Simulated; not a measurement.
**ThPb3: energy over two strains**

A grid of calculations on ThPb₃ (Pm-3m, No. 221; 4 atoms in the cell), to see where the energy is lowest and how it rises around there.

Program: an electronic-structure code. Level of theory: DFT PBEsol, scalar-relativistic, plane waves, PAW. These are calculated values, not measurements.

1 further run of the same task is left out (set aside as unsound or not needed).

### 1 The structure to begin with

Symmetry: Pm-3m, No. 221, cubic system. Conventional cell: a = 4.981 Å, b = 4.981 Å, c = 4.981 Å, α = 90.00°, β = 90.00°, γ = 90.00°. Th (site symmetry m-3m) is surrounded by 12 Pb at 3.52 Å. Pb (site symmetry 4/mmm) is surrounded by 4 Th at 3.52 Å and 8 Pb at 3.52 Å.

As a file:

```cif
data_structure
_symmetry_space_group_name_H-M 'P 1'
_symmetry_Int_Tables_number 1
_cell_length_a 4.9812
_cell_length_b 4.9812
_cell_length_c 4.9812
_cell_angle_alpha 90.000
_cell_angle_beta 90.000
_cell_angle_gamma 90.000
_cell_volume 123.59
loop_
_atom_site_label
_atom_site_type_symbol
_atom_site_fract_x
_atom_site_fract_y
_atom_site_fract_z
_atom_site_occupancy
Th1 Th 0.00000 0.00000 0.00000 1
Pb1 Pb 0.00000 0.50000 0.50000 1
Pb2 Pb 0.50000 0.50000 0.00000 1
Pb3 Pb 0.50000 0.00000 0.50000 1
```

### 2 Quick check of gap, pressure and forces

The input, input.yaml:

```yaml
crystal:
  lattice:
    - [4.9811580991, 0.0, 0.0]
    - [0.0, 4.9811580991, 0.0]
    - [0.0, 0.0, 4.9811580991]
  atoms:
    - { symbol: Th, position: [0.0, 0.0, 0.0] }
    - { symbol: Pb, position: [0.0, 0.5, 0.5] }
    - { symbol: Pb, position: [0.5, 0.5, 0.0] }
    - { symbol: Pb, position: [0.5, 0.0, 0.5] }
basis:
  ecutwfc: 420
kpoints:
  mp_grid: { grid: [4, 4, 4] }
hamiltonian:
  xc: pbesol
scf:
  occupations: { method: gaussian, width: 0.1 }
output:
  forces: true
  stress: true
  eigenvalues: true
```

The run is started by

```bash
$ dft run input.yaml --threads 4 --pin off --max-ram 10240MiB --backend cpu --events-out ev --progress --plain --runs-dir out
```

Standard output (excerpt; [...] marks lines left out):

```text
[...]
SCF converged after 7 iterations
Free energy (F): -48321.813022 eV
[...]
E sigma→0 (E₀):  -48321.793769 eV
Entropy (-TS):   -0.038505 eV (-9.626 meV/atom)
Fermi energy:    11.987949 eV
[...]
--- Forces (eV/Å), atoms counted from 1 ---
  atom   1  Th    -0.00000000     0.00000000    -0.00000000
  atom   2  Pb     0.00000000    -0.00000000     0.00000000
  atom   3  Pb     0.00000000    -0.00000000     0.00000000
  atom   4  Pb     0.00000000    -0.00000000    -0.00000000
[...]
--- Stress (GPa, compression-positive) ---
       -4.548405      -0.000000       0.000000
       -0.000000      -4.548405       0.000000
        0.000000       0.000000      -4.548405
  P = ⅓ Tr σ = -4.5484 GPa (-45.484 kbar)
--- Band table (eV; the first three rows and the last of 10) ---
[...]
```

Run time: 0.83 s. Hardware: 4 threads of Arm Neoverse V2, shared host; peak memory 0.44 GiB.

The probe gives pressure -4.5 GPa, largest force 0.00 eV/Å, gap on this mesh none (metal). The gap decides the next run's mesh: 8×8×8 points.

### 3 The relaxation

Changes to input.yaml since step 2:

```diff
@@ -13,3 +13,3 @@
 kpoints:
-  mp_grid: { grid: [4, 4, 4] }
+  mp_grid: { grid: [8, 8, 8] }
 hamiltonian:
@@ -22 +22,6 @@
   eigenvalues: true
+relax:
+  adjacent_minimum: "off"
+  f_tol: 0.005
+  max_steps: 80
+  cell: { stress_tol: 0.05 }
```

The run is started by

```bash
$ dft run input.yaml --threads 4 --pin off --max-ram 10240MiB --backend cpu --events-out ev --progress --plain --runs-dir out
```

Standard output:

```text
Warning: RAYON_NUM_THREADS=4 ignored (pool sized by the plan → 4); use --threads N
Engine: dft, aarch64-unknown-linux-gnu
Pseudopotentials: kind: paw
Pseudopotential: Th, paw, valence charge 12, recommended cutoff 420 eV (normal), Th.paw
Pseudopotential: Pb, paw, valence charge 14, recommended cutoff 420 eV (normal), Pb.paw
Functional definition: PBEsol
  exchange = pbesol_x
  correlation = pbesol_c
Crystal: 4 atoms, lattice volume = 123.592 Å³
Basis set: ecut = 420 eV, 2469 PW (Γ), exchange–correlation on 72×72×72 points (8 copies of the dense FFT grid, shifted against one another)
Bands: 33, of which v1, the nominal top of the filled ones, is band 27 counted from 1 (26 counted from 0)
Symmetry: 48 space group operations
Space group: Pm-3m (ITA 221), of the structure as read, at distance tolerance 5.0e-5 Å
k-points: 35 of 512
Non-local potential: Th, projectors of the file, l = 0: 3, l = 1: 2, l = 2: 2, l = 3: 3
Non-local potential: Pb, projectors of the file, l = 0: 2, l = 1: 2, l = 2: 2, l = 3: 2
PAW form: soft (Blöchl's): semilocal exchange-correlation on the pseudo side does not see the compensation charge
PAW frozen core: Th, regenerated for the run's functional, and the local potential with it (the file was generated under x = pbe(κ = 0.804, μ = 0.2195149727645171), c = pbe(β = 0.06672455060314922))
PAW frozen core: Pb, regenerated for the run's functional, and the local potential with it (the file was generated under x = pbe(κ = 0.804, μ = 0.2195149727645171), c = pbe(β = 0.06672455060314922))
PAW one-centre angular grid: Th, 590 points (default); XC on 64 Gauss nodes
PAW one-centre angular grid: Pb, 590 points (default); XC on 64 Gauss nodes
Initial density: superposition of atomic densities (neutral atoms: chi_scale 0, normalization atom), corrected by the library's trained network
Initial wavefunctions: pseudopotential atomic-orbital guess
Functional: x = pbesol(κ = 0.804, μ = 0.12345679012345678), c = pbesol(β = 0.046)
SCF iter   1: F=—  HF=-48321.886159 eV  |F-HF|=—  |Δ(HF+E_count)|=         —  Δρ=5.06e-3  dr2=1.00e-1  ethr=1.77e-3  ⟨swp⟩=5.6  Hψ=4739  notcnv=0
preconditioner: auto → Kerker (q_TF=auto, 2.377 Å⁻¹)  [metal: Δε(μ)=0.059 eV  Ē_g=14.343 eV  σ=0.100 eV  W_gap=0.30  n_scr=26 (ndim 8)  ℏωp=24.1 eV  f_vac=0.000  D(μ)=3.59/eV (n_scr^D=26)]
SCF iter   2: F=—  HF=-48321.872712 eV  |F-HF|=—  |Δ(HF+E_count)|=   1.34e-2  Δρ=2.30e-3  dr2=2.03e-2  ethr=1.86e-4  ⟨swp⟩=2.0  Hψ=1690  notcnv=0  defer=28
SCF iter   3: F=—  HF=-48321.869332 eV  |F-HF|=—  |Δ(HF+E_count)|=   3.38e-3  Δρ=6.52e-4  dr2=1.17e-3  ethr=3.77e-5  ⟨swp⟩=2.0  Hψ=1376  notcnv=0  defer=28
SCF iter   4: F=—  HF=-48321.869080 eV  |F-HF|=—  |Δ(HF+E_count)|=   2.52e-4  Δρ=1.87e-4  dr2=1.50e-4  ethr=2.16e-6  ⟨swp⟩=2.0  Hψ=2078  notcnv=0  defer=28
SCF iter   5: F=—  HF=-48321.869055 eV  |F-HF|=—  |Δ(HF+E_count)|=   2.51e-5  Δρ=6.04e-5  dr2=8.30e-6  ethr=2.78e-7  ⟨swp⟩=2.0  Hψ=1415  notcnv=0  defer=28
SCF iter   6: F=—  HF=-48321.869072 eV  |F-HF|=—  |Δ(HF+E_count)|=   1.67e-5  Δρ=1.79e-5  dr2=5.10e-7  ethr=1.54e-8  ⟨swp⟩=2.8  Hψ=2151  notcnv=0  defer=28
SCF iter   7: F=-48321.869072 eV  HF=-48321.869072 eV  |F-HF|=6.88e-9  |Δ(HF+E_count)|=   3.18e-8  Δρ=4.33e-6  dr2=3.47e-8  ethr=1.85e-10  ⟨swp⟩=11.2  Hψ=5706  notcnv=0
SCF 1 converged in 7 iterations: F = -48321.869072 eV  dr2 = 3.47e-8
relax step   1: F+E_penalty+E_count = -48321.86907166 eV  Δ(F+E_penalty+E_count) = +0.000e0 eV  max|allowed force component| = 1.079e-28 eV/Å  Δτ_max = 0.0000 Å  P = -4.854 GPa  Ω = 123.592 Å³  (7 SCF iters, dr2 threshold 1.00e-7 eV, accepted)
Crystal: 4 atoms, lattice volume = 108.201 Å³
Basis set: ecut = 420 eV, 2103 PW (Γ), exchange–correlation on 72×72×72 points (8 copies of the dense FFT grid, shifted against one another)
Initial density: handed on by an earlier stage of this run
Initial wavefunctions: those handed on with the density
iter 1 solved again at ethr=6.36e-4 eV; its pass at ethr=3.10e-3 eV (dr2=3.43e-1 eV) is discarded
SCF iter   1: F=—  HF=-48322.073263 eV  |F-HF|=—  |Δ(HF+E_count)|=         —  Δρ=8.79e-3  dr2=3.42e-1  ethr=6.36e-4  ⟨swp⟩=1.1  Hψ=7888  notcnv=0
preconditioner: auto → Kerker (q_TF=auto, 2.430 Å⁻¹)  [metal: Δε(μ)=0.021 eV  Ē_g=14.228 eV  σ=0.100 eV  W_gap=0.12  n_scr=26 (ndim 8)  ℏωp=25.7 eV  f_vac=0.000  D(μ)=3.77/eV (n_scr^D=26)]
SCF iter   2: F=—  HF=-48322.014684 eV  |F-HF|=—  |Δ(HF+E_count)|=   5.86e-2  Δρ=4.41e-3  dr2=7.71e-2  ethr=6.34e-4  ⟨swp⟩=2.8  Hψ=1619  notcnv=0  defer=2
SCF iter   3: F=—  HF=-48321.997852 eV  |F-HF|=—  |Δ(HF+E_count)|=   1.68e-2  Δρ=1.41e-3  dr2=5.74e-3  ethr=1.43e-4  ⟨swp⟩=2.1  Hψ=1424  notcnv=0  defer=2
SCF iter   4: F=—  HF=-48321.996235 eV  |F-HF|=—  |Δ(HF+E_count)|=   1.62e-3  Δρ=2.75e-4  dr2=2.11e-4  ethr=1.06e-5  ⟨swp⟩=2.1  Hψ=1670  notcnv=0  defer=3
SCF iter   5: F=—  HF=-48321.996214 eV  |F-HF|=—  |Δ(HF+E_count)|=   2.06e-5  Δρ=8.93e-5  dr2=1.45e-5  ethr=3.90e-7  ⟨swp⟩=2.0  Hψ=1430  notcnv=0  defer=3
SCF iter   6: F=—  HF=-48321.996212 eV  |F-HF|=—  |Δ(HF+E_count)|=   2.58e-6  Δρ=2.36e-5  dr2=9.02e-7  ethr=2.68e-8  ⟨swp⟩=2.9  Hψ=2131  notcnv=0  defer=3
SCF iter   7: F=-48321.996212 eV  HF=-48321.996212 eV  |F-HF|=2.61e-8  |Δ(HF+E_count)|=   1.71e-8  Δρ=6.45e-6  dr2=4.38e-8  ethr=7.41e-10  ⟨swp⟩=9.1  Hψ=5819  notcnv=0
SCF 2 converged in 7 iterations: F = -48321.996212 eV  dr2 = 4.38e-8
relax step   2: F+E_penalty+E_count = -48321.99621161 eV  Δ(F+E_penalty+E_count) = -1.271e-1 eV  max|allowed force component| = 1.890e-29 eV/Å  Δτ_max = 0.0000 Å  P = +3.296 GPa  Ω = 108.201 Å³  energy of the carried Pulay correction = +1.725e-3 eV  (7 SCF iters, dr2 threshold 4.00e-7 eV, accepted)
Crystal: 4 atoms, lattice volume = 113.939 Å³
Basis set: ecut = 420 eV, 2205 PW (Γ), exchange–correlation on 72×72×72 points (8 copies of the dense FFT grid, shifted against one another)
iter 1 solved again at ethr=1.09e-4 eV; its pass at ethr=3.10e-3 eV (dr2=5.88e-2 eV) is discarded
SCF iter   1: F=—  HF=-48322.056781 eV  |F-HF|=—  |Δ(HF+E_count)|=         —  Δρ=3.56e-3  dr2=6.19e-2  ethr=1.09e-4  ⟨swp⟩=1.5  Hψ=6938  notcnv=0
preconditioner: auto → Kerker (q_TF=auto, 2.409 Å⁻¹)  [metal: Δε(μ)=0.014 eV  Ē_g=14.572 eV  σ=0.100 eV  W_gap=0.08  n_scr=26 (ndim 8)  ℏωp=25.1 eV  f_vac=0.000  D(μ)=3.45/eV (n_scr^D=26)]
SCF iter   2: F=—  HF=-48322.046143 eV  |F-HF|=—  |Δ(HF+E_count)|=   1.06e-2  Δρ=1.91e-3  dr2=1.66e-2  ethr=1.09e-4  ⟨swp⟩=2.2  Hψ=1479  notcnv=0
SCF iter   3: F=—  HF=-48322.042421 eV  |F-HF|=—  |Δ(HF+E_count)|=   3.72e-3  Δρ=5.28e-4  dr2=7.15e-4  ethr=3.08e-5  ⟨swp⟩=2.1  Hψ=1400  notcnv=0
SCF iter   4: F=—  HF=-48322.042222 eV  |F-HF|=—  |Δ(HF+E_count)|=   1.99e-4  Δρ=1.40e-4  dr2=6.91e-5  ethr=1.32e-6  ⟨swp⟩=2.1  Hψ=2110  notcnv=0
SCF iter   5: F=—  HF=-48322.042231 eV  |F-HF|=—  |Δ(HF+E_count)|=   8.64e-6  Δρ=5.50e-5  dr2=7.33e-6  ethr=1.28e-7  ⟨swp⟩=2.1  Hψ=1450  notcnv=0
SCF iter   6: F=—  HF=-48322.042229 eV  |F-HF|=—  |Δ(HF+E_count)|=   1.30e-6  Δρ=1.52e-5  dr2=5.99e-7  ethr=1.36e-8  ⟨swp⟩=2.1  Hψ=2042  notcnv=0
SCF iter   7: F=-48322.042229 eV  HF=-48322.042229 eV  |F-HF|=1.75e-10  |Δ(HF+E_count)|=   1.34e-7  Δρ=2.89e-6  dr2=8.02e-9  ethr=7.41e-10  ⟨swp⟩=8.3  Hψ=5482  notcnv=0
SCF 3 converged in 7 iterations: F = -48322.042229 eV  dr2 = 8.02e-9
relax step   3: F+E_penalty+E_count = -48322.04222914 eV  Δ(F+E_penalty+E_count) = -4.602e-2 eV  max|allowed force component| = 3.604e-29 eV/Å  Δτ_max = 0.0000 Å  P = -0.504 GPa  Ω = 113.939 Å³  energy of the carried Pulay correction = +1.056e-3 eV  (7 SCF iters, dr2 threshold 4.00e-7 eV, accepted)
Crystal: 4 atoms, lattice volume = 113.143 Å³
iter 1 solved again at ethr=1.52e-6 eV; its pass at ethr=3.10e-3 eV (dr2=8.21e-4 eV) is discarded
SCF iter   1: F=—  HF=-48322.043912 eV  |F-HF|=—  |Δ(HF+E_count)|=         —  Δρ=4.75e-4  dr2=1.08e-3  ethr=1.52e-6  ⟨swp⟩=3.0  Hψ=6640  notcnv=0
preconditioner: auto → Kerker (q_TF=auto, 2.412 Å⁻¹)  [metal: Δε(μ)=0.050 eV  Ē_g=14.419 eV  σ=0.100 eV  W_gap=0.27  n_scr=26 (ndim 8)  ℏωp=25.2 eV  f_vac=0.000  D(μ)=3.60/eV (n_scr^D=26)]
SCF iter   2: F=—  HF=-48322.043726 eV  |F-HF|=—  |Δ(HF+E_count)|=   1.86e-4  Δρ=2.41e-4  dr2=2.53e-4  ethr=1.52e-6  ⟨swp⟩=1.9  Hψ=1306  notcnv=0
SCF iter   3: F=—  HF=-48322.043686 eV  |F-HF|=—  |Δ(HF+E_count)|=   4.04e-5  Δρ=7.33e-5  dr2=1.77e-5  ethr=4.68e-7  ⟨swp⟩=2.1  Hψ=1337  notcnv=0
SCF iter   4: F=—  HF=-48322.043680 eV  |F-HF|=—  |Δ(HF+E_count)|=   5.37e-6  Δρ=1.52e-5  dr2=6.40e-7  ethr=3.27e-8  ⟨swp⟩=2.1  Hψ=1426  notcnv=0
SCF iter   5: F=-48322.043680 eV  HF=-48322.043680 eV  |F-HF|=2.63e-8  |Δ(HF+E_count)|=   1.09e-7  Δρ=5.68e-6  dr2=5.93e-8  ethr=7.41e-10  ⟨swp⟩=7.9  Hψ=5463  notcnv=0
SCF 4 converged in 5 iterations: F = -48322.043680 eV  dr2 = 5.93e-8
relax step   4: F+E_penalty+E_count = -48322.04368011 eV  Δ(F+E_penalty+E_count) = -1.451e-3 eV  max|allowed force component| = 1.205e-29 eV/Å  Δτ_max = 0.0000 Å  P = -0.041 GPa  Ω = 113.143 Å³  energy of the carried Pulay correction = +1.146e-3 eV  (5 SCF iters, dr2 threshold 4.00e-7 eV, accepted)
Initial wavefunctions: pseudopotential atomic-orbital guess (no wavefunctions were taken with the density)
iter 1 solved again at ethr=2.84e-7 eV; its pass at ethr=3.10e-3 eV (dr2=1.54e-4 eV) is discarded
SCF iter   1: F=—  HF=-48322.042555 eV  |F-HF|=—  |Δ(HF+E_count)|=         —  Δρ=1.01e-4  dr2=2.16e-6  ethr=2.84e-7  ⟨swp⟩=4.0  Hψ=8351  notcnv=0
preconditioner: auto → Kerker (q_TF=auto, 2.412 Å⁻¹)  [metal: Δε(μ)=0.048 eV  Ē_g=14.438 eV  σ=0.100 eV  W_gap=0.26  n_scr=26 (ndim 8)  ℏωp=25.2 eV  f_vac=0.000  D(μ)=3.58/eV (n_scr^D=26)]
SCF iter   2: F=—  HF=-48322.042568 eV  |F-HF|=—  |Δ(HF+E_count)|=   1.28e-5  Δρ=5.22e-5  dr2=5.29e-7  ethr=4.00e-9  ⟨swp⟩=2.7  Hψ=2132  notcnv=0
SCF iter   3: F=—  HF=-48322.042568 eV  |F-HF|=—  |Δ(HF+E_count)|=   2.88e-7  Δρ=6.62e-6  dr2=1.97e-8  ethr=9.79e-10  ⟨swp⟩=2.0  Hψ=1785  notcnv=0
SCF iter   4: F=—  HF=-48322.042568 eV  |F-HF|=—  |Δ(HF+E_count)|=   2.08e-9  Δρ=6.66e-7  dr2=1.08e-9  ethr=3.65e-11  ⟨swp⟩=2.0  Hψ=1444  notcnv=0
SCF iter   5: F=—  HF=-48322.042568 eV  |F-HF|=—  |Δ(HF+E_count)|=  1.02e-10  Δρ=2.94e-7  dr2=2.30e-10  ethr=1.99e-12  ⟨swp⟩=2.0  Hψ=1445  notcnv=0
SCF iter   6: F=-48322.042568 eV  HF=-48322.042568 eV  |F-HF|=2.91e-11  |Δ(HF+E_count)|=  2.18e-11  Δρ=8.81e-8  dr2=1.48e-11  ethr=1.00e-12  ⟨swp⟩=5.1  Hψ=5244  notcnv=0
SCF 5 converged in 6 iterations: F = -48322.042568 eV  dr2 = 1.48e-11
relax step   5: F+E_penalty+E_count = -48322.04256824 eV  Δ(F+E_penalty+E_count) = +1.112e-3 eV  max|allowed force component| = 1.926e-29 eV/Å  Δτ_max = 0.0000 Å  P = -0.043 GPa  Ω = 113.143 Å³  stress off target by 4.26e-2 GPa  SCF on the basis re-selected at this cell (its energy is not comparable with the rows above)  (6 SCF iters)
basis re-selected at this cell: Δ(F+E_penalty+E_count) = +1.112e-3 eV, ΔP = -0.002 GPa vs the last step (what re-selecting the basis moved, of the pressure what is left beyond the Pulay correction that the steps carried, after the strain that the cell walked since its last selection, with what the two solves' SCF thresholds leave and, on support functions, any second-order correction that the steps lacked; it is no measure of the basis error at this ecutwfc). This SCF's stress stands 4.26e-2 GPa from its target on what of the cell is left free (relax.cell.stress_tol is 5.00e-2 GPa) and its largest allowed force component is 1.93e-29 eV/Å (relax.f_tol is 5.00e-3 eV/Å): within both
SCF converged after 6 iterations
Free energy (F): -48322.042568 eV
Harris-Foulkes:  -48322.042568 eV  (|F-HF|=2.91e-11)
Internal energy: -48322.024644 eV  (E = F + TS)
E sigma→0 (E₀):  -48322.033606 eV
Entropy (-TS):   -0.017924 eV (-4.481 meV/atom)
Fermi energy:    13.507582 eV
--- Per-component energies (eV) ---
  E_band       = -33.815593
  E_kinetic    = 1099.846564
  E_local      = -3216.528464  (includes V_loc(G=0)·N_el)
  E_nonlocal   = 1217.021270
  E_hartree    = 1254.429139
  E_xc         = -1043.074899
  E_vxc        = -576.835851  (∫ρ·V_xc dr)
  E_paw        = -42648.515947  (= ΣΔE_a)
  E_vpaw       = -1066.177510  (= ΣTr[D̂ρ^β])
  E_aug_tail   = 0.000132  (compensation charges beyond the density's cutoff)
  E_ewald      = -4985.526118
  E_core_change = 0.323678  (= ΣΔE_core)
  E_smearing   = -0.017924  (= −TS)
  E_closure    = 0.000000  (closes the sum)
  Σ components = -48322.042568   (vs F -48322.042568, Δ=0.00e0)
--- Forces (eV/Å), atoms counted from 1 ---
  atom   1  Th    -0.00000000     0.00000000    -0.00000000
  atom   2  Pb    -0.00000000    -0.00000000    -0.00000000
  atom   3  Pb     0.00000000     0.00000000    -0.00000000
  atom   4  Pb     0.00000000    -0.00000000    -0.00000000
  max |Σ_I F_I| component: 2.39e-29 eV/Å
--- Stress (GPa, compression-positive) ---
       -0.042632      -0.000000       0.000000
       -0.000000      -0.042632       0.000000
        0.000000       0.000000      -0.042632
  P = ⅓ Tr σ = -0.0426 GPa (-0.426 kbar)
--- Band table (eV; the first three rows and the last of 35) ---
  k-point 0: bands = ["-26.5907", "-4.5202", "-4.5202", "-4.5202", "-3.5262", "-3.5262", "-3.5262", "-3.5179", "-3.3375", "-3.3375", "-3.2412", "-3.2412", "-3.2412", "-3.1762", "-3.1762", "-3.0073", "-3.0032", "-3.0032", "-3.0032", "1.9491", "6.5912", "6.5912", "10.9176", "10.9176", "10.9176", "13.7347", "13.7347", "13.7347", "14.8197", "14.8197", "14.9119", "14.9119", "14.9119"]
  k-point 1: bands = ["-26.5905", "-4.5624", "-4.5405", "-4.5405", "-3.5227", "-3.5022", "-3.5022", "-3.4958", "-3.3273", "-3.3254", "-3.2448", "-3.2202", "-3.2202", "-3.1826", "-3.1760", "-3.0231", "-3.0231", "-3.0169", "-3.0031", "2.0822", "6.3035", "6.6329", "10.9105", "10.9105", "11.0842", "13.0873", "13.5013", "13.5013", "14.8925", "14.9170", "15.0879", "15.0879", "15.1229"]
  k-point 2: bands = ["-26.5899", "-4.6567", "-4.5861", "-4.5861", "-3.5137", "-3.4422", "-3.4397", "-3.4397", "-3.3036", "-3.2923", "-3.2539", "-3.2036", "-3.1757", "-3.1694", "-3.1694", "-3.0791", "-3.0791", "-3.0439", "-3.0031", "2.4639", "5.5987", "6.7421", "10.8617", "10.8617", "11.5589", "12.1754", "13.2465", "13.2465", "14.9176", "14.9306", "15.1113", "15.2433", "15.2433"]
  k-point 34: bands = ["-26.5867", "-4.6017", "-4.6017", "-4.6017", "-3.4190", "-3.4190", "-3.4190", "-3.4027", "-3.3547", "-3.3547", "-3.3547", "-3.2242", "-3.2242", "-3.2242", "-3.1937", "-3.1937", "-3.0220", "-3.0220", "-3.0220", "4.9736", "4.9736", "4.9736", "8.8320", "10.8040", "10.8040", "10.8040", "14.8789", "14.8789", "14.8789", "15.0035", "15.1060", "15.1060", "15.1060"]
--- Relaxed structure (4 steps of the walk, 4 accepted, 1 SCFs on fresh bases) ---
  F+E_penalty+E_count = -48322.04256824 eV   max|allowed force component| = 1.926e-29 eV/Å   (the final SCF, on the basis selected at the relaxed cell)
  cell:  # Å, volume = 113.1431 Å³
    - [4.8366276645661905, 2.9851914138002152e-33, 2.439511262890499e-33]
    - [3.627168061929294e-33, 4.8366276645661905, 2.5679065925163143e-34]
    - [2.9530925813937614e-33, 2.5679065925163143e-34, 4.8366276645661905]
  atoms:
    - { symbol: Th, position: [-2.4970694184113103e-35, 3.473745763516993e-36, -2.0137656600549755e-37] }
    - { symbol: Pb, position: [2.416518792006349e-35, 0.5, 0.5] }
    - { symbol: Pb, position: [0.5, 0.5, 1.4096359619945963e-36] }
    - { symbol: Pb, position: [0.5, 5.084758291503874e-36, 0.5] }
```

Run time: 11 s. Hardware: 4 threads of Arm Neoverse V2, shared host; peak memory 0.52 GiB.

Relaxation path:

```csv
step,energy from step 1 (eV/cell),largest force component (eV/Å),pressure (GPa),volume (Å³)
1,0.0000,0.0000,-4.85,123.59
2,-0.1271,0.0000,3.30,108.20
3,-0.1732,0.0000,-0.50,113.94
4,-0.1746,0.0000,-0.04,113.14
5,-0.1735,0.0000,-0.04,113.14
```

Step 1 is the start. Step 5 repeats the geometry before it on a plane-wave basis chosen anew for that cell, so its energy need not be comparable with the rows above.

|  | before | after | change |
| --- | --- | --- | --- |
| a (Å) | 4.981 | 4.837 | -2.9 % |
| b (Å) | 4.981 | 4.837 | -2.9 % |
| c (Å) | 4.981 | 4.837 | -2.9 % |
| volume (Å³/atom) | 30.90 | 28.29 | -8.5 % |
| shortest distance (Å) | 3.522 | 3.420 | -2.9 % |
| space group (0.01 Å) | Pm-3m | Pm-3m | same |

Forces and stress were held to the start's 48 operations: a distortion of lower symmetry was not tested.

[end of part 1 of 2]
